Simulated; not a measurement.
# TiSeS: a trial structure relaxed, part 3 of 3

Aim: relax a trial structure of TiSeS and see where it ends.

DFT PBE, scalar-relativistic, plane waves, PAW. The steps go on from the part before.

**5. Variant: ecutwfc 700 eV, dispersion d3bjatm, dr2_threshold 1.0e-05**

input.yaml

```yaml
crystal:
  lattice:
    - [4.022039421, 0.0, 0.0]
    - [-2.0110197105, 3.4831883136, 0.0]
    - [0.0, 0.0, 10.2176537356]
  atoms:
    - { symbol: Ti, position: [0.3333333333, 0.6666666667, 0.25], spin: 0.77 }
    - { symbol: Ti, position: [0.6666666667, 0.3333333333, 0.75], spin: 0.77 }
    - { symbol: Se, position: [0.0, 0.0, 0.0] }
    - { symbol: Se, position: [0.0, 0.0, 0.5] }
    - { symbol: S, position: [0.0, 0.0, 0.25] }
    - { symbol: S, position: [0.0, 0.0, 0.75] }
basis:
  ecutwfc: "700 eV"
kpoints:
  mp_grid: { grid: [12, 12, 4] }
hamiltonian:
  xc: pbe
  dispersion: d3bjatm
scf:
  occupations: { method: gaussian, width: 0.1 }
  convergence: { dr2_threshold: 1.0e-05 }
output:
  forces: true
  eigenvalues: true
  stress: true
magnetization:
  spin_polarized: true
```

On the command line:

```
$ dft run input.yaml --threads 1 --pin off --max-ram 2560MiB --backend cpu --events-out ev --progress --plain --runs-dir out
```

Standard output:

```text
Warning: scf.convergence.dr2_threshold = 1e-5 eV is looser than this run's default, which is 1e-7 eV or tighter. The error in the forces grows as the threshold's square root, so leave the key out unless less accurate forces are enough
Warning: output.stress: scf.convergence.dr2_threshold = 1e-5 eV is looser than the 6e-10 eV advised for a printed stress (1e-10 eV for each atom of the cell: 6). What an SCF threshold leaves in a stress goes as its square root, and in the free energy as the threshold itself, and one threshold admits the most on a small cell: of the crystals measured, under no hybrid functional and no lock of the moments, on runs that ended without the residual-converged pass, on stresses that held no estimate of that error, the worst erred by over 100 MPa in a component at 1e-7 eV an atom and by under 5 at 1e-10. Set scf.convergence.dr2_threshold to 6e-10 eV or tighter. The threshold is an SCF's pass mark: one that does not reach it within its budget of iterations ends unconverged, or closes short of it on a stop that the run arms, and scf.convergence.dr2_threshold's page says what that costs each kind of run
Warning: RAYON_NUM_THREADS=1 ignored (pool sized by the plan → 1); use --threads N
Engine: dft, x86_64-unknown-linux-gnu
Pseudopotentials: kind: paw
Pseudopotential: Ti, paw, valence charge 12, recommended cutoff 420 eV (normal), Ti.paw
Pseudopotential: Se, paw, valence charge 16, recommended cutoff 420 eV (normal), Se.paw
Pseudopotential: S, paw, valence charge 6, recommended cutoff 420 eV (normal), S.paw
Functional definition: PBE
  parameter kappa = 0.804
  parameter beta = 0.06672455060314922
  exchange = pbe_x(kappa = kappa, mu = beta*pi^2/3)
  correlation = pbe_c(beta = beta)
Crystal: 6 atoms, lattice volume = 143.144 Å³
Basis set: ecut = 700 eV, 6003 PW (Γ), exchange–correlation on 72×72×180 points (8 copies of the dense FFT grid, shifted against one another)
Bands: 42, of which v1, the nominal top of the filled ones, is band 34 counted from 1 (33 counted from 0)
Symmetry: 24 space group operations
Space group: P63/mmc (ITA 194), of the structure as read, at distance tolerance 5.2e-5 Å
Magnetic group: BNS 194.263 (UNI 1493), of the structure as read, at distance tolerance 5.2e-5 Å
k-points: 57 of 576
Non-local potential: Ti, projectors of the file, l = 0: 3, l = 1: 2, l = 2: 3, l = 3: 1
Non-local potential: Se, projectors of the file, l = 0: 2, l = 1: 2, l = 2: 3, l = 3: 1
Non-local potential: S, projectors of the file, l = 0: 2, l = 1: 2, l = 2: 2
PAW form: soft (Blöchl's): semilocal exchange-correlation on the pseudo side does not see the compensation charge
PAW one-centre angular grid: Ti, 590 points (default); XC on 64 Gauss nodes
PAW one-centre angular grid: Se, 590 points (default); XC on 64 Gauss nodes
PAW one-centre angular grid: S, 110 points (default); XC on 64 Gauss nodes
Initial density: superposition of atomic densities (chi_scale 0.1, normalization cell, long waves kept (reshape's long-wave potential 0.01 eV rms))
Starting moments: Σ|m| = 1.54 μB on 2 of 6 sites
Initial wavefunctions: pseudopotential atomic-orbital guess
Functional: x = pbe(κ = 0.804, μ = 0.2195149727645171), c = pbe(β = 0.06672455060314922)
SCF iter   1: F=—  HF=-17744.659302 eV  |F-HF|=—  |Δ(HF+E_count)|=         —  Δρ=3.01e-2 (↑2.56e-2 ↓3.01e-2)  dr2=9.79e0  dr2_m=4.01e-2  M=0.980 μB ∫|m|=1.489 μB  β_m=0.30  ethr=3.10e-3  ⟨swp⟩=5.4  Hψ=17615  notcnv=0
Mixer restart at iter 1: flushing history
preconditioner: auto → Kerker (q_TF=auto, 2.410 Å⁻¹)  [metal: Δε(μ)=0.008 eV  Ē_g=7.216 eV  σ=0.100 eV  W_gap=0.04  n_scr=36 (ndim 8)  ℏωp=17.6 eV  f_vac=0.002  D(μ)=6.19/eV (n_scr^D=50)]
spin=Collinear: Kerker preconditioning applied to the charge; magnetization (m = ρ↑ − ρ↓) channel mixes plain (no charge-response kernel on spin).
SCF iter   2: F=—  HF=-17745.230793 eV  |F-HF|=—  |Δ(HF+E_count)|=   5.71e-1  Δρ=1.91e-2 (↑1.69e-2 ↓1.91e-2)  dr2=3.87e0  dr2_m=1.71e-2  M=1.042 μB ∫|m|=1.545 μB  β_m=0.51  ethr=3.10e-3  ⟨swp⟩=2.0  Hψ=6525  notcnv=0  defer=230
SCF iter   3: F=—  HF=-17744.897960 eV  |F-HF|=—  |Δ(HF+E_count)|=   3.33e-1  Δρ=6.78e-3 (↑6.78e-3 ↓6.49e-3)  dr2=3.86e-1  dr2_m=4.49e-3  M=1.272 μB ∫|m|=1.787 μB  β_m=0.60  ethr=3.10e-3  ⟨swp⟩=2.5  Hψ=7365  notcnv=0  defer=234
SCF iter   4: F=—  HF=-17744.797819 eV  |F-HF|=—  |Δ(HF+E_count)|=   1.00e-1  Δρ=3.42e-3 (↑2.53e-3 ↓3.42e-3)  dr2=3.76e-2  dr2_m=4.64e-3  M=1.424 μB ∫|m|=1.958 μB  β_m=0.80  ethr=5.68e-4  ⟨swp⟩=2.6  Hψ=7412  notcnv=0  defer=198
SCF iter   5: F=—  HF=-17744.819670 eV  |F-HF|=—  |Δ(HF+E_count)|=         —  Δρ=1.56e-3 (↑1.48e-3 ↓1.56e-3)  dr2=5.85e-3  dr2_m=2.30e-3  M=1.545 μB ∫|m|=2.135 μB  β_m=0.80  ethr=5.53e-5  ⟨swp⟩=2.2  Hψ=7087  notcnv=0  defer=198
SCF iter   6: F=—  HF=-17744.819689 eV  |F-HF|=—  |Δ(HF+E_count)|=   1.90e-5  Δρ=1.13e-3 (↑1.13e-3 ↓7.04e-4)  dr2=1.31e-3  dr2_m=9.23e-4  M=1.585 μB ∫|m|=2.215 μB  β_m=0.90  ethr=8.61e-6  ⟨swp⟩=2.0  Hψ=8457  notcnv=0  defer=198
SCF iter   7: F=—  HF=-17744.821202 eV  |F-HF|=—  |Δ(HF+E_count)|=   1.51e-3  Δρ=7.05e-4 (↑7.05e-4 ↓1.65e-4)  dr2=1.29e-3  dr2_m=1.49e-4  M=1.625 μB ∫|m|=2.295 μB  β_m=0.84  ethr=1.93e-6  ⟨swp⟩=2.0  Hψ=8455  notcnv=0  defer=198
SCF iter   8: F=—  HF=-17744.821335 eV  |F-HF|=—  |Δ(HF+E_count)|=   1.33e-4  Δρ=2.26e-4 (↑1.76e-4 ↓2.26e-4)  dr2=4.90e-4  dr2_m=8.06e-6  M=1.637 μB ∫|m|=2.322 μB  β_m=0.88  ethr=1.89e-6  ⟨swp⟩=2.0  Hψ=8469  notcnv=0  defer=198
SCF iter   9: F=—  HF=-17744.821291 eV  |F-HF|=—  |Δ(HF+E_count)|=   4.44e-5  Δρ=7.05e-5 (↑7.05e-5 ↓4.94e-5)  dr2=2.03e-5  dr2_m=7.33e-7  M=1.631 μB ∫|m|=2.308 μB  β_m=0.94  ethr=7.20e-7  ⟨swp⟩=2.0  Hψ=6397  notcnv=0  defer=198
SCF iter  10: F=—  HF=-17744.821309 eV  |F-HF|=—  |Δ(HF+E_count)|=   1.83e-5  Δρ=1.46e-5 (↑1.46e-5 ↓1.39e-5)  dr2=1.70e-6  dr2_m=2.39e-8  M=1.631 μB ∫|m|=2.307 μB  β_m=0.97  ethr=2.98e-8  ⟨swp⟩=2.2  Hψ=7180  notcnv=0  defer=198
SCF iter  11: F=-17744.821310 eV  HF=-17744.821311 eV  |F-HF|=2.64e-7  |Δ(HF+E_count)|=   1.53e-6  Δρ=8.68e-6 (↑6.32e-6 ↓8.68e-6)  dr2=5.35e-7  dr2_m=3.05e-9  M=1.631 μB ∫|m|=2.307 μB  ethr=2.50e-9  ⟨swp⟩=6.6  Hψ=17806  notcnv=0
SCF 1 converged in 11 iterations: F = -17744.821310 eV  dr2 = 5.35e-7
SCF converged after 11 iterations
Magnetization: 1.6308 μB (34.8154 up, 33.1846 down)
Absolute magnetization: 2.2964 μB (∫|ρ↑−ρ↓|, with the PAW one-centre terms)
Spin contamination: 0.0889 ħ² per cell (⟨S²⟩ above its minimum at these occupations)
Per-site moments (μB) at R_I (Å): [(0.6590288164712905, 0.9578767862411623), (0.6590288164712906, 0.9578767862411623), (-0.09164956310880613, 1.05369554148375), (-0.09164956310880604, 1.0536955414837499), (-0.025848228754801146, 0.9578767862411623), (-0.02584822875480094, 0.9578767862411623)]
Free energy (F): -17744.821310 eV
Harris-Foulkes:  -17744.821311 eV  (|F-HF|=2.64e-7)
Internal energy: -17744.795341 eV  (E = F + TS)
E sigma→0 (E₀):  -17744.808326 eV
Entropy (-TS):   -0.025969 eV (-4.328 meV/atom)
Fermi energy:    7.717536 eV
--- Per-component energies (eV) ---
  E_band       = -1250.424309
  E_kinetic    = 995.151352
  E_local      = -7693.961840  (includes V_loc(G=0)·N_el)
  E_nonlocal   = -1111.818701
  E_hartree    = 3545.826227
  E_xc         = -595.644428
  E_vxc        = -612.474670  (∫ρ·V_xc dr)
  E_paw        = -7121.553971  (= ΣΔE_a)
  E_vpaw       = 81.052455  (= ΣTr[D̂ρ^β])
  E_aug_tail   = -0.000126  (compensation charges beyond the density's cutoff)
  E_ewald      = -5760.856861
  E_disp       = -1.936993  (pairwise vdW)
  E_smearing   = -0.025969  (= −TS)
  E_closure    = -0.000000  (closes the sum)
  Σ components = -17744.821310   (vs F -17744.821310, Δ=0.00e0)
--- Forces (eV/Å), atoms counted from 1 ---
  atom   1  Ti    -0.00000000    -0.00000000     0.00000000
  atom   2  Ti    -0.00000000     0.00000000     0.00000000
  atom   3  Se     0.00000000     0.00000000     0.00000000
  atom   4  Se     0.00000000     0.00000000    -0.00000000
  atom   5  S     -0.00000000    -0.00000000     0.00000000
  atom   6  S      0.00000000     0.00000000     0.00000000
  max |Σ_I F_I| component: 4.63e-18 eV/Å
--- Stress (GPa, compression-positive) ---
       -2.320218       0.000000       0.000000
        0.000000      -2.320218       0.000000
        0.000000       0.000000      -2.082588
  P = ⅓ Tr σ = -2.2410 GPa (-22.410 kbar)
--- Band table (eV; the first three rows and the last of 114) ---
  k-point 0 ↑: bands = ["-50.2104", "-50.2104", "-40.0551", "-40.0551", "-39.9920", "-39.9920", "-39.9920", "-39.9920", "-39.8095", "-39.8095", "-39.8095", "-39.8095", "-26.6299", "-26.6296", "-26.4543", "-26.4543", "-26.4543", "-26.4543", "-7.5507", "-6.9489", "-5.3404", "-3.7571", "0.8613", "2.5205", "2.5205", "2.6488", "2.6488", "5.0239", "5.4511", "6.6513", "6.6513", "7.5527", "7.5527", "7.6893", "7.6893", "7.9718", "8.2962", "8.2962", "9.1687", "9.4124", "10.0757", "10.8572"]
  k-point 1 ↑: bands = ["-50.2104", "-50.2104", "-40.0551", "-40.0551", "-39.9920", "-39.9920", "-39.9920", "-39.9920", "-39.8095", "-39.8095", "-39.8095", "-39.8095", "-26.6298", "-26.6297", "-26.4543", "-26.4543", "-26.4543", "-26.4543", "-7.4881", "-7.0793", "-5.0992", "-4.0107", "1.2749", "2.5382", "2.5382", "2.6289", "2.6289", "3.6844", "6.7362", "6.7385", "6.7385", "7.2873", "7.2873", "7.9097", "7.9097", "7.9427", "8.2504", "8.2504", "9.2994", "9.4457", "9.8661", "10.8847"]
  k-point 2 ↑: bands = ["-50.2104", "-50.2104", "-40.0551", "-40.0551", "-39.9920", "-39.9920", "-39.9920", "-39.9920", "-39.8095", "-39.8095", "-39.8095", "-39.8095", "-26.6298", "-26.6298", "-26.4543", "-26.4543", "-26.4543", "-26.4543", "-7.3127", "-7.3127", "-4.5628", "-4.5628", "2.3119", "2.3119", "2.5825", "2.5825", "2.5825", "2.5825", "6.9730", "6.9730", "6.9730", "6.9730", "7.6855", "7.6855", "8.1181", "8.1181", "8.1181", "8.1181", "9.5574", "9.5574", "10.0052", "10.0052"]
  k-point 56 ↓: bands = ["-49.4630", "-49.4630", "-40.0665", "-40.0665", "-40.0053", "-40.0053", "-40.0053", "-40.0053", "-39.8303", "-39.8303", "-39.8303", "-39.8303", "-25.8013", "-25.8013", "-25.7859", "-25.7859", "-25.7545", "-25.7545", "-6.8214", "-6.8214", "-4.2414", "-4.2414", "2.3635", "2.3635", "2.4828", "2.4828", "2.8129", "2.8129", "5.1146", "5.1146", "5.5640", "5.5640", "7.2514", "7.2514", "8.0838", "8.0838", "8.6350", "8.6350", "9.4518", "9.4518", "9.5245", "9.5245"]
```

Run time: 2.1 min. Hardware: 1 thread of Intel Xeon at 2.70GHz, shared host; peak memory 1.3 GiB.

```
    run     ending                                     energy change  pressure (GPa)  gap (eV)  abs. moment (μB)  force (eV/Å)  cycles     time
 step 4  converged                                                 0             0.0      0.00              2.29          0.00       -  3.2 min
variant  converged  -323.6 meV/atom (offset of the dispersion model)            -2.2      0.00              2.30          0.00      11  2.1 min
```

Changing the cutoff, dispersion term and convergence setting moves the energy by -323.6 meV/atom, and the pressure goes from 0.0 to -2.2 GPa.

**6. Summary of results**

The summary covers parts 1 to 3. Changes of volume or cell count from the first structure of part 1.

```
                              quantity                                                                        value
symmetry at the end (tolerance 0.05 Å)                                               space group P6_3/mmc (No. 194)
                     conventional cell  a = 4.022 Å, b = 4.022 Å, c = 10.218 Å, α = 90.00°, β = 90.00°, γ = 120.00°
                                volume                                                                23.86 Å³/atom
              energy over the elements                                                                -0.21 eV/atom
                       gap on the mesh                                                                 none (metal)
                          total moment                                                                 1.63 μB/cell
```

The space group P6_3/mmc (No. 194) is kept, and the volume per atom grows by 7.4 % from the first guess. A negative formation energy is needed for stability but isn't enough; other structures and compounds were not set against it here. No finished test with a distortion of lower symmetry is shown, so the end may be a saddle point. Other magnetic orders were not searched.
